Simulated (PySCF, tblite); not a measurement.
# C4H6BF3O: geometry, infrared bands and NMR shifts

Wanted: the infrared bands and NMR shifts of C4H6BF3O (`C=CCBOC(F)(F)F`), by calculation.

The runs use tblite 0.8.0 and PySCF 2.14.0, with density-fitted response routines of our own; the level of theory stands in each step. All values are computed, except where a source is named. Atoms count from 0, in the outputs and in this text.

## Step 1: The starting structure

15 atoms, charge 0, multiplicity 1; geometry from: force field or distance geometry start.

Bonds of the start (Å): C0–C1 1.33, C1–C2 1.49, C2–B3 1.60, B3–O4 1.45, O4–C5 1.41, C5–F6 1.37, C5–F7 1.38, C5–F8 1.36, C0–H9 1.06, C0–H10 1.10, C1–H11 1.09, C2–H12 1.10, C2–H13 1.10, B3–H14 1.19.

## Step 2: Optimising the geometry with GFN2-xTB

The job: settings as JSON, then the geometry in Å.

```
{"job": {"kind": "relax", "xc": "GFN2-xTB", "basis": "xTB"}, "charge": 0, "multiplicity": 1}
C      2.328300     1.026600    -0.871800
C      1.572200     0.381700     0.006000
C      1.013600    -0.977400    -0.216900
B     -0.583200    -0.854000    -0.121600
O     -1.337200     0.107300    -0.899300
C     -2.555100     0.298100    -0.210500
F     -2.225000     0.777600     1.034500
F     -3.060400    -0.973100    -0.025700
F     -3.389900     1.111200    -0.909500
H      2.580100     0.657200    -1.837100
H      2.699200     2.026600    -0.610300
H      1.370600     0.849400     0.968200
H      1.369100    -1.628700     0.593200
H      1.295200    -1.351900    -1.217400
H     -1.081800    -1.442700     0.790600
```

The run is started by

```
$ OMP_NUM_THREADS=1 python probes_run.py task.json out
```

One launch serves the whole session: the jobs run in the order shown.

Standard output:

```text
step      E/eV     max force
  0    -846.64210    2.894
  1    -847.02608    1.604
  2    -847.20514    1.809
  3    -847.27575    0.796
  4    -847.31611    0.549
  5    -847.34158    0.714
  6    -847.37356    0.754
  7    -847.40790    0.512
  8    -847.43888    0.429
  9    -847.46152    0.396
 10    -847.47829    0.353
 11    -847.49527    0.314
 12    -847.51222    0.322
 13    -847.52601    0.276
 14    -847.53775    0.321
 15    -847.54900    0.334
 16    -847.55910    0.222
 17    -847.56586    0.180
 18    -847.56983    0.141
 19    -847.57310    0.192
 20    -847.57689    0.195
 21    -847.58061    0.133
 22    -847.58348    0.104
 23    -847.58550    0.098
 24    -847.58717    0.093
 25    -847.58869    0.076
 26    -847.58990    0.077
 27    -847.59082    0.082
 28    -847.59167    0.065
 29    -847.59256    0.075
 30    -847.59337    0.068
 31    -847.59401    0.052
 32    -847.59455    0.062
 33    -847.59513    0.073
 34    -847.59584    0.076
 35    -847.59657    0.054
 36    -847.59705    0.047
 37    -847.59752    0.052
 38    -847.59812    0.070
 39    -847.59884    0.066
 40    -847.59949    0.061
 41    -847.59999    0.049
 42    -847.60041    0.051
 43    -847.60090    0.061
 44    -847.60147    0.060
 45    -847.60202    0.064
 46    -847.60252    0.049
 47    -847.60309    0.063
 48    -847.60382    0.070
 49    -847.60473    0.090
 50    -847.60579    0.096
 51    -847.60692    0.082
 52    -847.60784    0.086
 53    -847.60840    0.068
 54    -847.60874    0.042
 55    -847.60893    0.048
 56    -847.60909    0.035
 57    -847.60921    0.036
 58    -847.60936    0.024
 59    -847.60947    0.024
 60    -847.60963    0.033
 61    -847.60980    0.040
 62    -847.61003    0.041
 63    -847.61030    0.043
 64    -847.61054    0.043
 65    -847.61071    0.041
 66    -847.61088    0.035
 67    -847.61110    0.040
 68    -847.61141    0.048
 69    -847.61175    0.054
 70    -847.61206    0.053
 71    -847.61232    0.061
 72    -847.61258    0.066
 73    -847.61291    0.063
 74    -847.61338    0.079
 75    -847.61407    0.083
 76    -847.61494    0.066
 77    -847.61571    0.075
 78    -847.61648    0.080
 79    -847.61714    0.098
 80    -847.61803    0.076
 81    -847.61898    0.071
 82    -847.61963    0.049
 83    -847.62003    0.049
 84    -847.62032    0.044
 85    -847.62062    0.048
 86    -847.62091    0.036
 87    -847.62108    0.036
 88    -847.62125    0.028
 89    -847.62137    0.029
 90    -847.62154    0.028
 91    -847.62168    0.026
 92    -847.62178    0.021
 93    -847.62183    0.017
 94    -847.62188    0.018
 95    -847.62192    0.018
 96    -847.62198    0.019
 97    -847.62205    0.022
 98    -847.62215    0.024
 99    -847.62227    0.024
100    -847.62239    0.026
101    -847.62250    0.041
102    -847.62263    0.043
103    -847.62287    0.037
104    -847.62343    0.043
105    -847.62372    0.056
106    -847.62425    0.061
107    -847.62473    0.063
108    -847.62554    0.078
109    -847.62604    0.067
110    -847.62660    0.050
111    -847.62729    0.068
112    -847.62837    0.078
113    -847.62804    0.173
114    -847.63052    0.125
115    -847.63147    0.129
116    -847.63264    0.094
117    -847.63362    0.058
118    -847.63486    0.084
119    -847.63577    0.135
120    -847.63640    0.086
121    -847.63695    0.095
122    -847.63796    0.102
123    -847.63928    0.085
124    -847.64013    0.145
125    -847.64122    0.076
126    -847.64182    0.096
127    -847.64252    0.069
128    -847.64304    0.075
129    -847.64365    0.054
130    -847.64410    0.081
131    -847.64465    0.066
132    -847.64501    0.054
133    -847.64530    0.034
134    -847.64550    0.033
135    -847.64573    0.038
136    -847.64590    0.041
137    -847.64603    0.029
138    -847.64610    0.017
139    -847.64613    0.017
140    -847.64618    0.018
141    -847.64622    0.019
142    -847.64626    0.017
143    -847.64631    0.017
144    -847.64636    0.019
145    -847.64644    0.020
146    -847.64656    0.024
147    -847.64676    0.030
148    -847.64708    0.038
149    -847.64757    0.059
150    -847.64820    0.086
151    -847.64813    0.172
152    -847.64879    0.117
153    -847.64870    0.218
154    -847.64997    0.061
155    -847.65039    0.050
156    -847.65078    0.122
157    -847.65136    0.057
158    -847.65171    0.045
159    -847.65210    0.051
160    -847.65232    0.036
161    -847.65256    0.053
162    -847.65279    0.035
163    -847.65297    0.054
164    -847.65314    0.019
165    -847.65320    0.027
166    -847.65323    0.015
167    -847.65324    0.010
168    -847.65325    0.009
```

Relaxation path: (not every step is listed)

```csv
step,energy from step 0 (eV),largest force (eV/Å)
0,0.0000,2.8941
1,-0.3840,1.6038
2,-0.5630,1.8094
3,-0.6336,0.7957
4,-0.6740,0.5490
5,-0.6995,0.7136
6,-0.7315,0.7539
7,-0.7658,0.5119
8,-0.7968,0.4292
23,-0.9434,0.0982
38,-0.9560,0.0704
53,-0.9663,0.0684
68,-0.9693,0.0476
83,-0.9779,0.0491
98,-0.9801,0.0243
113,-0.9859,0.1731
128,-1.0009,0.0752
143,-1.0042,0.0165
158,-1.0096,0.0452
163,-1.0109,0.0537
164,-1.0110,0.0194
165,-1.0111,0.0269
166,-1.0111,0.0146
167,-1.0111,0.0100
168,-1.0111,0.0088
```

Close pairs (by a distance rule), those that changed most:

```csv
bond,before (Å),after (Å),change (Å)
O4–C5,1.412,1.315,-0.097
B3–O4,1.448,1.367,-0.082
C5–F7,1.380,1.342,-0.038
C5–F6,1.374,1.343,-0.031
C2–B3,1.604,1.577,-0.028
C5–F8,1.359,1.332,-0.027
C0–H10,1.098,1.076,-0.022
B3–H14,1.195,1.176,-0.019
```

The end geometry stands in the next job.

## Step 3: Infrared spectrum with GFN2-xTB

The job: settings as JSON, then the geometry in Å.

```
{"job": {"kind": "ir", "xc": "GFN2-xTB", "basis": "xTB"}, "charge": 0, "multiplicity": 1}
C      2.336454     0.911942    -1.162754
C      1.611384     0.523024    -0.131365
C      1.043651    -0.853635     0.033047
B     -0.530860    -0.933065     0.046772
O     -1.218393     0.245860    -0.022263
C     -2.530793     0.336068    -0.020460
F     -3.096751    -0.152463     1.095165
F     -3.113498    -0.312519    -1.040660
F     -2.912865     1.608645    -0.111961
H      2.581818     0.241188    -1.970620
H      2.717893     1.914966    -1.245942
H      1.375877     1.216509     0.664011
H      1.409815    -1.277732     0.974406
H      1.433107    -1.507786    -0.751536
H     -1.111254    -1.953012     0.116593
```

Standard output:

```text
mode    cm-1     km/mol
  1      23.7      0.83
  2      42.9      0.15
  3      93.1      0.34
  4     101.3      0.31
  5     124.6      0.41
  6     183.0      0.91
  7     367.1      2.09
  8     391.5      1.00
  9     398.3      3.76
 10     429.7      9.32
 11     542.7     15.98
 12     550.8      7.36
 13     594.9     43.66
 14     646.0      2.07
 15     675.9      4.89
 16     819.4     16.07
 17     839.0    109.98
 18     875.6     60.48
 19     896.3      4.56
 20     968.7     15.51
 21    1019.1      6.22
 22    1045.5    447.67
 23    1052.1     46.69
 24    1063.0     11.74
 25    1102.8    433.91
 26    1171.4     37.88
 27    1198.4     12.33
 28    1232.5    689.00
 29    1248.9    367.97
 30    1295.7     13.97
 31    1411.9      4.66
 32    1436.8      5.76
 33    1719.6     19.52
 34    2598.6    120.24
 35    2931.1     18.38
 36    2970.7     16.58
 37    3068.6     26.06
 38    3095.7     29.35
 39    3128.1     46.97
```

Which atoms move in the most intense modes:

```csv
cm⁻¹,km/mol,atoms
839,110.0,"B3 26 %, H14 25 %, C2 17 %"
876,60.5,"O4 15 %, C2 13 %, F6 13 %, F7 13 %"
1046,447.7,"C5 75 %, F6 11 %, F7 10 %"
1103,433.9,"C5 62 %, O4 11 %"
1232,689.0,"O4 24 %, C5 19 %, H13 16 %, C2 14 %"
1249,368.0,"O4 19 %, H11 13 %, H12 13 %, H13 13 %"
2599,120.2,H14 92 %
3128,47.0,"H10 75 %, H9 14 %"
```

## Step 4: Chemical shifts: PBE0/pcSseg-1

Same as in step 3 but for these lines:

```diff
@@ -1,2 +1,2 @@
-{"job": {"kind": "ir", "xc": "GFN2-xTB", "basis": "xTB"}, "charge": 0, "multiplicity": 1}
+{"job": {"kind": "nmr", "xc": "PBE0", "basis": "pcSseg-1"}, "charge": 0, "multiplicity": 1}
 C      2.336454     0.911942    -1.162754
```

With the program's defaults for keys left out, this is: GIAO PBE0/pcSseg-1 NMR shielding, non-relativistic, gas phase.

Standard output:

```text
coarse grid: 13496 points
cycle   1  E = -554.7639906959  dE =  1.470e+00  |g| = 1.064e+00  |ddm| = 3.320e+00
cycle   2  E = -554.6129685147  dE =  1.510e-01  |g| = 1.494e+00  |ddm| = 1.217e+00
cycle   3  E = -554.9615700192  dE = -3.486e-01  |g| = 5.617e-02  |ddm| = 6.977e-01
cycle   4  E = -554.9619799060  dE = -4.099e-04  |g| = 3.685e-02  |ddm| = 6.545e-02
cycle   5  E = -554.9622736253  dE = -2.937e-04  |g| = 6.516e-03  |ddm| = 2.770e-02
cycle   6  E = -554.9622804360  dE = -6.811e-06  |g| = 3.197e-03  |ddm| = 6.297e-03
cycle   7  E = -554.9622828302  dE = -2.394e-06  |g| = 4.446e-04  |ddm| = 2.610e-03
final grid: 134296 points
cycle   8  E = -555.0424468454  dE = -5.236e-05  |g| = 9.237e-03  |ddm| = 2.298e-02
cycle   9  E = -555.0424384717  dE =  8.374e-06  |g| = 1.166e-02  |ddm| = 1.354e-02
cycle  10  E = -555.0424648325  dE = -2.636e-05  |g| = 1.164e-03  |ddm| = 7.219e-03
cycle  11  E = -555.0424651186  dE = -2.861e-07  |g| = 3.083e-04  |ddm| = 9.704e-04
cycle  12  E = -555.0424651365  dE = -1.789e-08  |g| = 1.225e-04  |ddm| = 2.669e-04
cycle  13  E = -555.0424651396  dE = -3.053e-09  |g| = 3.110e-05  |ddm| = 1.046e-04
cycle  14  E = -555.0424651398  dE = -2.020e-10  |g| = 9.122e-06  |ddm| = 2.545e-05
converged SCF energy = -555.0424651398

GIAO shielding tensors (ppm)
atom      isotropic    diamagn.    paramagn.     s11        s22        s33       span
  0 C       64.967     253.675    -188.708    -47.109     85.582    156.428    203.537
  1 C       45.077     257.136    -212.059    -78.091     47.754    165.568    243.659
  2 C      151.165     253.677    -102.511    128.582    151.140    173.775     45.193
  3 B       47.319     193.936    -146.617    -18.284     56.875    103.366    121.651
  4 O      101.997     399.713    -297.716      6.023     65.525    234.441    228.418
  5 C       56.831     235.697    -178.866     49.833     57.847     62.813     12.980
  6 F      230.269     470.334    -240.065    161.922    172.363    356.523    194.601
  7 F      231.261     470.225    -238.963    164.500    173.467    355.817    191.318
  8 F      244.125     469.132    -225.008    181.208    198.760    352.405    171.197
  9 H       26.434      31.240      -4.806     23.054     25.954     30.295      7.241
 10 H       26.415      29.611      -3.196     23.273     25.585     30.387      7.114
 11 H       25.398      32.994      -7.596     23.339     24.587     28.268      4.929
 12 H       29.450      30.603      -1.154     26.036     27.891     34.422      8.387
 13 H       29.507      31.957      -2.450     26.301     29.436     32.784      6.483
 14 H       25.852      30.522      -4.670     24.283     24.771     28.503      4.220
```

It took 46 s on 1 thread of Arm Neoverse N1, shared host; peak memory 0.81 GiB.

Shifts follow as δ = σ(reference) − σ, with reference shieldings (ppm) from runs at the same level and on the same kind of geometry: ¹H TMS 31.72, ¹³C TMS 186.9, ¹⁹F CFCl3 170.9, ¹⁷O H2O 336.1, ¹¹B BF3·OEt2 100.1. The references are single molecules in the gas phase, so shifts against H2O, NH3 or PH3 are not on the usual liquid scales. Atoms listed in one row are averaged.

```csv
atoms,environment,σ (ppm),δ (ppm),δ scaled to CDCl3
C1,alkene CH,45.1,141.8,136.5
C5,CF3 carbon,56.8,130.1,125.1
C0,terminal =CH2 carbon,65.0,122.0,117.1
C2,allylic sp3 CH2 bonded to B,151.2,35.8,33.0
H11,hydrogen on an alkene CH,25.40,6.32,6.06
H14,"hydrogen on a boron bonded to C, O",25.85,5.86,–
H10,hydrogen on a terminal =CH2 carbon,26.42,5.30,5.10
H9,hydrogen on a terminal =CH2 carbon,26.43,5.28,5.09
"H12, H13",hydrogen on an allylic sp3 CH2 bonded to B,29.48,2.24,2.22
B3,"boron bonded to C, O, H",47.3,52.7,–
O4,"oxygen bonded to C, B",102.0,234.1,–
"F6, F7, F8",fluorine of an OCF3 group,235.2,-64.3,–
```

The scaled column applies a straight-line fit of computed shieldings to shifts measured in CDCl3, and one for carbons that bear F (root-mean-square error 0.16 ppm for H, 1.9 ppm for C).

Charges from the same density, by scheme (e):

```csv
atoms,Mulliken,IAO,Hirshfeld,ESP fit
C0,-0.16,-0.33,-0.11,-0.59
C1,-0.24,-0.12,-0.04,0.07
C2,-0.41,-0.43,-0.14,-0.38
B3,0.43,0.32,0.22,0.63
O4,-0.45,-0.35,-0.15,-0.43
C5,0.98,0.96,0.32,0.75
"F6, F7, F8",-0.26,-0.28,-0.10,-0.21
```

Mayer bond orders: C0–C1 2.00, C1–C2 1.04, C2–B3 0.99, B3–O4 1.08, O4–C5 1.05, C5–F6 1.00, C5–F7 1.00, C5–F8 1.05.

## Step 5: Summary of results

```
                                   quantity                             value
  strongest single infrared mode (GFN2-xTB)             1232 cm⁻¹, 689 km/mol
               zero-point energy (GFN2-xTB)                     62.0 kcal/mol
     ¹³C shifts against TMS (PBE0/pcSseg-1)     141.8, 130.1, 122.0, 35.8 ppm
      ¹H shifts against TMS (PBE0/pcSseg-1)  6.32, 5.86, 5.30, 5.28, 2.24 ppm
¹¹B shifts against BF3·OEt2 (PBE0/pcSseg-1)                          52.7 ppm
     ¹⁷O shifts against H2O (PBE0/pcSseg-1)                         234.1 ppm
   ¹⁹F shifts against CFCl3 (PBE0/pcSseg-1)                         -64.3 ppm
```

In words: Relaxing lowered the energy by 1.011 eV in 168 steps; the bonded pair that moved most is O4–C5, from 1.412 to 1.315 Å. No mode is imaginary among the 39: a minimum at this level. The strongest single mode, at 1232 cm⁻¹, is spread over several atoms, O4, C5, H13, C2 among them. Unscaled tight-binding wavenumbers are off by several per cent, some by more. Its intensities can rank the bands wrongly. C1 (alkene CH) lies farthest downfield among carbon, at 141.8 ppm; the olefinic region. H11 (hydrogen on an alkene CH) lies farthest downfield among hydrogen, at 6.32 ppm; a vinylic proton, deshielded by the sp2 carbon and the C=C anisotropy. At PBE0/pcSseg-1: Shielding is most anisotropic at C1 (span 244 ppm, paramagnetic term -212 ppm).
